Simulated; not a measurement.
# An O vacancy and an O vacancy in orthorhombic Pca2_1 HfO2, 94 atoms, charge 0

Aim: let the atoms about the defect relax, then read the frontier levels by PBEsol and HSE06.

All numbers are computed with an electronic-structure code (PAW, plane waves).

2 further runs of the same task are left out: 2 set aside as unsound or not needed. Runs told in other sessions of the task aren't counted.

## Step 1: Starting point

94 atoms (32 Hf, 62 O); a = 10.457 Å, b = 10.035 Å, c = 10.083 Å, α = 90.00°, β = 90.00°, γ = 90.00°. All atoms were shaken off their sites by about 0.02 Å along each axis; atoms next to an added one may be pushed further to make room. Defect site 1: (0.434, 0.464, 0.555). Defect site 2: (0.367, 0.230, 0.500).

Steps to follow: (2) PBEsol relaxation at the single k point (¼, ¼, ¼), on 1 × NVIDIA GB200 with 8 threads of Arm Neoverse-V2; (3) HSE06 single point at the single k point (¼, ¼, ¼), on 1 × NVIDIA GB200 with 8 threads of Arm Neoverse-V2.

## Step 2: PBEsol relaxation in the fixed cell

in.yaml reads:

```yaml
crystal:
  lattice:
    - [10.456577, 0.000000, 0.000000]
    - [0.000000, 10.034553, 0.000000]
    - [0.000000, 0.000000, 10.083143]
  atoms:
    - { symbol: Hf, position: [0.017158, 0.136536, 0.125285] }
    - { symbol: Hf, position: [0.019648, 0.134894, 0.621350] }
    - { symbol: Hf, position: [0.017819, 0.631802, 0.122654] }
    - { symbol: Hf, position: [0.016764, 0.627551, 0.622938] }
    - { symbol: Hf, position: [0.515664, 0.135973, 0.126032] }
    - { symbol: Hf, position: [0.515681, 0.133243, 0.625427] }
    - { symbol: Hf, position: [0.515584, 0.631218, 0.122022] }
    - { symbol: Hf, position: [0.517973, 0.634551, 0.622435] }
    - { symbol: Hf, position: [0.481994, 0.367086, 0.372972] }
    - { symbol: Hf, position: [0.481596, 0.365954, 0.877061] }
    - { symbol: Hf, position: [0.488728, 0.863924, 0.372847] }
    - { symbol: Hf, position: [0.481148, 0.864659, 0.870882] }
    - { symbol: Hf, position: [0.981567, 0.368848, 0.374571] }
    - { symbol: Hf, position: [0.982399, 0.363469, 0.871123] }
    - { symbol: Hf, position: [0.982960, 0.865006, 0.374012] }
    - { symbol: Hf, position: [0.986153, 0.867814, 0.873878] }
    - { symbol: Hf, position: [0.266455, 0.367014, 0.119548] }
    - { symbol: Hf, position: [0.264284, 0.367085, 0.623421] }
    - { symbol: Hf, position: [0.263739, 0.867335, 0.124007] }
    - { symbol: Hf, position: [0.266694, 0.864188, 0.623989] }
    - { symbol: Hf, position: [0.766968, 0.364806, 0.124000] }
    - { symbol: Hf, position: [0.763248, 0.365810, 0.624692] }
    - { symbol: Hf, position: [0.765735, 0.864969, 0.121085] }
    - { symbol: Hf, position: [0.767626, 0.865783, 0.623282] }
    - { symbol: Hf, position: [0.231478, 0.133564, 0.369516] }
    - { symbol: Hf, position: [0.233941, 0.135082, 0.872287] }
    - { symbol: Hf, position: [0.231514, 0.632605, 0.372861] }
    - { symbol: Hf, position: [0.233684, 0.636358, 0.875117] }
    - { symbol: Hf, position: [0.732230, 0.131619, 0.375621] }
    - { symbol: Hf, position: [0.731038, 0.133443, 0.872747] }
    - { symbol: Hf, position: [0.735739, 0.634065, 0.372577] }
    - { symbol: Hf, position: [0.728818, 0.632203, 0.869692] }
    - { symbol: O, position: [0.184535, 0.034325, 0.055861] }
    - { symbol: O, position: [0.186655, 0.034101, 0.556363] }
    - { symbol: O, position: [0.185063, 0.538258, 0.051723] }
    - { symbol: O, position: [0.185542, 0.533245, 0.559478] }
    - { symbol: O, position: [0.684661, 0.034628, 0.054957] }
    - { symbol: O, position: [0.685357, 0.033676, 0.556395] }
    - { symbol: O, position: [0.684579, 0.532213, 0.056721] }
    - { symbol: O, position: [0.685579, 0.533049, 0.556674] }
    - { symbol: O, position: [0.317697, 0.465361, 0.307868] }
    - { symbol: O, position: [0.313790, 0.467464, 0.807718] }
    - { symbol: O, position: [0.317210, 0.962202, 0.303325] }
    - { symbol: O, position: [0.317105, 0.966726, 0.803064] }
    - { symbol: O, position: [0.814815, 0.463040, 0.304013] }
    - { symbol: O, position: [0.815742, 0.463384, 0.806015] }
    - { symbol: O, position: [0.816866, 0.965576, 0.302390] }
    - { symbol: O, position: [0.816949, 0.962550, 0.804878] }
    - { symbol: O, position: [0.432719, 0.464018, 0.054220] }
    - { symbol: O, position: [0.430652, 0.965023, 0.056007] }
    - { symbol: O, position: [0.432822, 0.963969, 0.552745] }
    - { symbol: O, position: [0.937538, 0.461048, 0.051969] }
    - { symbol: O, position: [0.935299, 0.465140, 0.553423] }
    - { symbol: O, position: [0.934917, 0.962062, 0.056791] }
    - { symbol: O, position: [0.934648, 0.964519, 0.551861] }
    - { symbol: O, position: [0.064937, 0.033189, 0.306592] }
    - { symbol: O, position: [0.067650, 0.035028, 0.803525] }
    - { symbol: O, position: [0.062325, 0.537751, 0.305756] }
    - { symbol: O, position: [0.065669, 0.536627, 0.801714] }
    - { symbol: O, position: [0.562491, 0.032995, 0.304909] }
    - { symbol: O, position: [0.565366, 0.036771, 0.800196] }
    - { symbol: O, position: [0.564386, 0.537576, 0.301178] }
    - { symbol: O, position: [0.567984, 0.535660, 0.806421] }
    - { symbol: O, position: [0.387737, 0.232292, 0.251400] }
    - { symbol: O, position: [0.386367, 0.230612, 0.746229] }
    - { symbol: O, position: [0.384495, 0.732177, 0.247419] }
    - { symbol: O, position: [0.379193, 0.733149, 0.748502] }
    - { symbol: O, position: [0.882680, 0.230242, 0.251584] }
    - { symbol: O, position: [0.882156, 0.228344, 0.751546] }
    - { symbol: O, position: [0.881448, 0.733025, 0.250119] }
    - { symbol: O, position: [0.884989, 0.728297, 0.754276] }
    - { symbol: O, position: [0.129293, 0.272048, 0.251191] }
    - { symbol: O, position: [0.132353, 0.265803, 0.746674] }
    - { symbol: O, position: [0.130256, 0.772724, 0.252584] }
    - { symbol: O, position: [0.131145, 0.771128, 0.748793] }
    - { symbol: O, position: [0.636756, 0.270832, 0.252488] }
    - { symbol: O, position: [0.631811, 0.271306, 0.747518] }
    - { symbol: O, position: [0.635803, 0.769678, 0.250312] }
    - { symbol: O, position: [0.632583, 0.771513, 0.749150] }
    - { symbol: O, position: [0.114523, 0.273066, 0.501857] }
    - { symbol: O, position: [0.114246, 0.270456, 0.999242] }
    - { symbol: O, position: [0.114328, 0.769564, 0.502046] }
    - { symbol: O, position: [0.117801, 0.771681, 0.999403] }
    - { symbol: O, position: [0.618167, 0.270122, 0.503122] }
    - { symbol: O, position: [0.614210, 0.271767, 0.002185] }
    - { symbol: O, position: [0.616923, 0.772274, 0.498424] }
    - { symbol: O, position: [0.616699, 0.771240, 0.001401] }
    - { symbol: O, position: [0.366766, 0.231513, 0.001156] }
    - { symbol: O, position: [0.364599, 0.729254, 0.500402] }
    - { symbol: O, position: [0.367329, 0.728943, 0.997010] }
    - { symbol: O, position: [0.865392, 0.230708, 0.499844] }
    - { symbol: O, position: [0.868526, 0.228436, 0.999547] }
    - { symbol: O, position: [0.867975, 0.730963, 0.500964] }
    - { symbol: O, position: [0.869788, 0.727741, 0.998362] }
  symmetry: { detect: false }
kpoints:
  mp_grid: { grid: [1, 1, 1], shift: [0.25, 0.25, 0.25] }
hamiltonian:
  xc: pbesol
scf:
  occupations: { method: fermi_dirac, width: 0.01 }
relax:
  f_tol: 0.03
  max_steps: 80
  escape_saddle: false
  adjacent_minimum: "off"
output:
  forces: true
  eigenvalues: true
  populations: true
```

On the command line:

```console
$ dft run in.yaml --threads 8 --pin off --max-ram 118750MiB --runs-dir r --events-out ev --progress --plain --backend cuda --devices 0, --max-vram 170GiB
```

Further steps of the session: HSE06 on the final geometry.

**Question.** What will these runs give? Wanted: for each run, top filled to lowest empty.

The runs gave:

```
             level         time  top filled to lowest empty (eV)
PBEsol, relaxation  8.3 s (GPU)                             1.32
             HSE06   50 s (GPU)                             2.16
```

```
     quantity                             value
   relaxation  8 recorded steps, 1.15 eV gained
largest shift    0.10 Å (Hf10 and others alike)
```

**What this shows.** Relaxation gains 1.15 eV, with shifts up to 0.10 Å (Hf10 and others alike). Part of this undoes the random shake of the start. At the same k points, PBEsol gives a spacing 0.85 eV smaller than the 2.16 eV of HSE06. In a defect cell this spacing can involve defect levels, so it need not be the gap.
